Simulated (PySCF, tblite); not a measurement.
# C4H8BBrSi: geometry, infrared bands and NMR shifts

Aim: predict the infrared bands and NMR shifts of C4H8BBrSi (`CB(C)C#C[SiH2]Br`).

Programs: tblite 0.8.0 and PySCF 2.14.0, with density-fitted response routines of our own. Each step states its level of theory. These are calculated values for one molecule in the gas phase, unless marked as measured. Atoms count from 0, in the outputs and in this text.

### 1 The molecule as given

15 atoms, charge 0, multiplicity 1; geometry from: force field or distance geometry start.

Bonds of the start (Å): C0–B1 1.59, B1–C2 1.57, B1–C3 1.54, C3–C4 1.21, C4–Si5 1.81, Si5–Br6 2.26, C0–H7 1.12, C0–H8 1.11, C0–H9 1.11, C2–H10 1.11, C2–H11 1.11, C2–H12 1.12, Si5–H13 1.47, Si5–H14 1.47.

### 2 Geometry optimisation with GFN2-xTB

The job: settings as JSON, then the geometry in Å.

```
{"job": {"kind": "relax", "xc": "GFN2-xTB", "basis": "xTB"}, "charge": 0, "multiplicity": 1}
C     -2.192300     0.176800     0.913200
B     -1.104100    -0.035100    -0.221500
C     -1.523500    -0.333600    -1.709900
C      0.391600     0.035700     0.138500
C      1.561700     0.079400     0.435100
Si     3.321500     0.159800     0.845100
Br     4.553400    -0.196700    -1.013700
H     -2.828100     1.055200     0.650700
H     -2.831300    -0.729900     0.991800
H     -1.721800     0.368100     1.899600
H     -1.133500    -1.315900    -2.032800
H     -1.132200     0.460200    -2.373700
H     -2.644400    -0.343500    -1.786800
H      3.644300     1.488500     1.391100
H      3.634400    -0.861100     1.851700
```

The run is started by

```bash
> OMP_NUM_THREADS=1 python probes_run.py task.json out
```

The driver reads the jobs from task.json and runs them one after another.

Log:

```text
step      E/eV     max force
  0    -534.98059    1.415
  1    -535.05672    1.379
  2    -535.06803    2.425
  3    -535.10679    0.391
  4    -535.11586    0.273
  5    -535.12435    0.260
  6    -535.12859    0.211
  7    -535.13323    0.170
  8    -535.13574    0.149
  9    -535.13713    0.099
 10    -535.13770    0.050
 11    -535.13811    0.067
 12    -535.13840    0.061
 13    -535.13860    0.039
 14    -535.13874    0.033
 15    -535.13888    0.038
 16    -535.13903    0.048
 17    -535.13916    0.043
 18    -535.13925    0.020
 19    -535.13931    0.022
 20    -535.13934    0.018
 21    -535.13938    0.016
 22    -535.13940    0.017
 23    -535.13943    0.021
 24    -535.13947    0.027
 25    -535.13953    0.030
 26    -535.13960    0.033
 27    -535.13967    0.023
 28    -535.13971    0.017
 29    -535.13976    0.025
 30    -535.13983    0.034
 31    -535.13993    0.043
 32    -535.14001    0.029
 33    -535.14005    0.013
 34    -535.14007    0.012
 35    -535.14009    0.019
 36    -535.14012    0.026
 37    -535.14016    0.024
 38    -535.14020    0.012
 39    -535.14022    0.013
 40    -535.14024    0.015
 41    -535.14028    0.029
 42    -535.14037    0.043
 43    -535.14052    0.048
 44    -535.14069    0.046
 45    -535.14081    0.034
 46    -535.14088    0.020
 47    -535.14091    0.018
 48    -535.14094    0.015
 49    -535.14096    0.011
 50    -535.14097    0.012
 51    -535.14099    0.013
 52    -535.14101    0.013
 53    -535.14103    0.009
```

Along the way: (not every step is listed)

```tsv
step	energy from step 0 (eV)	largest force (eV/Å)
0	0.0000	1.4146
1	-0.0761	1.3787
2	-0.0874	2.4246
3	-0.1262	0.3915
4	-0.1353	0.2727
5	-0.1438	0.2599
6	-0.1480	0.2109
7	-0.1526	0.1696
8	-0.1552	0.1486
12	-0.1578	0.0605
16	-0.1584	0.0483
20	-0.1587	0.0184
24	-0.1589	0.0267
28	-0.1591	0.0169
32	-0.1594	0.0291
36	-0.1595	0.0264
40	-0.1596	0.0154
44	-0.1601	0.0456
48	-0.1603	0.0149
49	-0.1604	0.0112
50	-0.1604	0.0121
51	-0.1604	0.0128
52	-0.1604	0.0132
53	-0.1604	0.0095
```

Distances of close pairs at the start and the end, largest changes first:

```tsv
bond	before (Å)	after (Å)	change (Å)
C2–H12	1.124	1.087	-0.037
B1–C3	1.540	1.510	-0.030
C4–Si5	1.809	1.838	+0.030
C0–H7	1.116	1.090	-0.026
Si5–Br6	2.258	2.236	-0.022
C0–H8	1.112	1.090	-0.022
C0–H9	1.109	1.087	-0.022
C2–H11	1.106	1.090	-0.016
```

The end geometry stands in the next job.

### 3 Infrared spectrum with GFN2-xTB

The job: settings as JSON, then the geometry in Å.

```
{"job": {"kind": "ir", "xc": "GFN2-xTB", "basis": "xTB"}, "charge": 0, "multiplicity": 1}
C     -2.209606     0.181198     0.921227
B     -1.110404    -0.035545    -0.188215
C     -1.499014    -0.325411    -1.687586
C      0.353068     0.034123     0.178827
C      1.527038     0.091508     0.484498
Si     3.319928     0.169922     0.882921
Br     4.428347    -0.201090    -1.023097
H     -2.856735     1.016241     0.653933
H     -2.860927    -0.690261     0.982246
H     -1.813522     0.371320     1.915788
H     -1.074721    -1.273274    -2.018066
H     -1.071654     0.428664    -2.348256
H     -2.570974    -0.358122    -1.864482
H      3.716352     1.504780     1.308859
H      3.718410    -0.906064     1.779490
```

Log:

```text
mode    cm-1     km/mol
  1     -46.4      0.44
  2      -6.3      2.70
  3      38.9      2.96
  4      63.3      4.86
  5      94.5      2.15
  6     100.4      2.57
  7     234.5      2.96
  8     239.8      0.34
  9     257.4     13.74
 10     395.2     22.61
 11     399.2      5.52
 12     436.2      0.06
 13     483.7    110.81
 14     507.1     12.90
 15     587.1      0.66
 16     713.0    528.24
 17     715.0      0.03
 18     759.4    275.91
 19     781.1     99.57
 20     857.8    160.97
 21     864.3      2.21
 22     904.5     12.59
 23    1131.7    166.14
 24    1198.8    329.78
 25    1377.3     39.76
 26    1383.5     12.56
 27    1477.0      1.91
 28    1482.7      0.56
 29    1483.2      2.27
 30    1488.4      2.62
 31    2229.5      8.11
 32    2315.5    319.45
 33    2328.9    178.88
 34    2999.6      0.85
 35    3002.4     44.05
 36    3016.1     10.13
 37    3018.7     23.62
 38    3039.1     22.59
 39    3042.4     54.13
```

The strongest bands and the atoms that carry them (share of the mass-weighted mode):

```tsv
cm⁻¹	km/mol	atoms
484	110.8	H14 34 %, H13 34 %, Si5 16 %, C4 15 %
713	528.2	H13 43 %, H14 43 %
759	275.9	H13 45 %, H14 45 %
858	161.0	B1 27 %, H8 13 %, H7 12 %, H10 12 %
1132	166.1	B1 68 %, C0 12 %
1199	329.8	B1 63 %, C4 11 %
2316	319.4	H13 48 %, H14 47 %
2329	178.9	H14 49 %, H13 49 %
```

### 4 Shielding tensors: PBE0/pcSseg-1

The job, as its differences from that of step 3:

```diff
@@ -1,2 +1,2 @@
-{"job": {"kind": "ir", "xc": "GFN2-xTB", "basis": "xTB"}, "charge": 0, "multiplicity": 1}
+{"job": {"kind": "nmr", "xc": "PBE0", "basis": "pcSseg-1"}, "charge": 0, "multiplicity": 1}
 C     -2.209606     0.181198     0.921227
```

Method: GIAO PBE0/pcSseg-1 NMR shielding, non-relativistic, gas phase.

Log:

```text
coarse grid: 59424 points
cycle   1  E = -3044.7169836580  dE = -6.662e-01  |g| = 8.316e-01  |ddm| = 3.615e+00
cycle   2  E = -3044.6968312187  dE =  2.015e-02  |g| = 6.420e-01  |ddm| = 1.095e+00
cycle   3  E = -3044.7684155660  dE = -7.158e-02  |g| = 3.086e-01  |ddm| = 7.521e-01
cycle   4  E = -3044.7903726796  dE = -2.196e-02  |g| = 1.217e-01  |ddm| = 2.767e-01
cycle   5  E = -3044.7939907130  dE = -3.618e-03  |g| = 1.283e-02  |ddm| = 9.223e-02
cycle   6  E = -3044.7940201292  dE = -2.942e-05  |g| = 2.053e-03  |ddm| = 1.015e-02
cycle   7  E = -3044.7940206922  dE = -5.631e-07  |g| = 7.970e-04  |ddm| = 3.374e-03
final grid: 124016 points
cycle   8  E = -3044.7940578089  dE =  9.407e-09  |g| = 9.613e-04  |ddm| = 2.513e-03
cycle   9  E = -3044.7940577313  dE =  7.762e-08  |g| = 1.151e-03  |ddm| = 2.157e-03
cycle  10  E = -3044.7940580086  dE = -2.773e-07  |g| = 1.072e-04  |ddm| = 1.113e-03
cycle  11  E = -3044.7940580114  dE = -2.809e-09  |g| = 2.608e-05  |ddm| = 9.141e-05
cycle  12  E = -3044.7940580116  dE = -1.774e-10  |g| = 6.608e-06  |ddm| = 2.941e-05
converged SCF energy = -3044.7940580116

GIAO shielding tensors (ppm)
atom      isotropic    diamagn.    paramagn.     s11        s22        s33       span
  0 C      169.602     253.145     -83.543    143.046    178.969    186.790     43.744
  1 B       26.694     191.217    -164.523    -58.625     15.071    123.635    182.261
  2 C      170.137     252.897     -82.760    142.849    182.168    185.394     42.546
  3 C       55.807     261.021    -205.214    -60.670    -39.943    268.032    328.702
  4 C       50.930     267.360    -216.430    -11.484      1.855    162.420    173.905
  5 Si     396.089     879.515    -483.425    371.268    382.039    434.962     63.694
  6 Br    2699.550    3125.175    -425.624   2463.174   2751.493   2883.983    420.810
  7 H       30.727      29.507       1.220     27.177     29.038     35.968      8.791
  8 H       30.729      29.509       1.220     27.176     29.048     35.962      8.787
  9 H       30.426      31.651      -1.225     26.253     30.055     34.970      8.717
 10 H       30.737      30.913      -0.176     26.485     29.953     35.774      9.289
 11 H       30.734      30.913      -0.178     26.482     29.951     35.770      9.288
 12 H       30.477      29.817       0.660     26.808     29.717     34.907      8.099
 13 H       26.155      27.460      -1.305     21.609     24.573     32.284     10.674
 14 H       26.157      27.451      -1.294     21.609     24.574     32.288     10.678
```

Run time: 55 s. Hardware: 1 thread of Arm Neoverse N1, shared host; peak memory 0.98 GiB.

The references, computed at this level on geometries of the same kind, shield at (ppm): 1H TMS 31.72, 13C TMS 186.9, 29Si TMS 349.2, 11B BF3·OEt2 100.1, 79Br HBr 2622. Their shielding less the atom's gives the shift. The references are single molecules in the gas phase. Atoms listed in one row are averaged.

```tsv
atoms	environment	σ (ppm)	δ (ppm)	δ scaled to CDCl3
C4	alkyne carbon	50.9	136.0	130.8
C3	alkyne carbon	55.8	131.1	126.1
C0, C2	methyl carbon bonded to B	169.9	17.1	14.7
H13, H14	hydrogen on a silicon bonded to C, Br	26.16	5.56	–
H7, H8, H9, H10, H11, H12	hydrogen on a methyl carbon bonded to B	30.64	1.08	1.12
B1	boron bonded to 3 C	26.7	73.4	–
Si5	silicon bonded to C, Br, 2 H	396.1	-46.9	–
Br6	bromine bonded to Si	2700	-78	–
```

The scaled column applies a straight-line fit of computed shieldings to shifts measured in CDCl3, with any fitted terms for Cl, Br or S neighbours (root-mean-square error 0.16 ppm for H, 1.9 ppm for C).

Charges from the same density, by scheme (e):

```tsv
atoms	Mulliken	IAO	Hirshfeld	ESP fit
C0, C2	-0.51	-0.57	-0.19	-0.82
B1	0.45	0.30	0.22	0.97
C3	-0.10	-0.09	-0.08	-0.60
C4	-0.40	-0.33	-0.15	0.14
Si5	0.74	0.76	0.35	0.11
Br6	-0.37	-0.27	-0.13	-0.15
```

Mayer bond orders: C0–B1 1.05, B1–C2 1.02, B1–C3 1.03, C3–C4 2.45, C4–Si5 0.98, Si5–Br6 0.93.

### 5 Summary of results

| quantity | value |
| --- | --- |
| strongest single infrared mode (GFN2-xTB) | 713 cm⁻¹, 528 km/mol |
| zero-point energy (GFN2-xTB) | 65.0 kcal/mol |
| 13C shifts against TMS (PBE0/pcSseg-1, means over atoms taken as alike) | 136.0, 131.1, 17.1 ppm |
| 1H shifts against TMS (PBE0/pcSseg-1, means over atoms taken as alike) | 5.56, 1.08 ppm |
| 11B shifts against BF3·OEt2 (PBE0/pcSseg-1) | 73.4 ppm |
| 29Si shifts against TMS (PBE0/pcSseg-1) | -46.9 ppm |
| 79Br shifts against HBr (PBE0/pcSseg-1) | -78 ppm |

Over 53 steps the energy fell by 0.160 eV; of the close pairs, C2–H12 changed most, 1.124 to 1.087 Å. The lowest mode is imaginary (46i cm⁻¹), so the xTB geometry is not a minimum. Unscaled tight-binding wavenumbers are off by several per cent, some by more. Its intensities can rank the bands wrongly. At PBE0/pcSseg-1: The widest tensor belongs to Br6: span 421 ppm, with a paramagnetic part of -426 ppm. Spin-orbit coupling is left out, which matters for shieldings and couplings at and beside the heavy atoms.
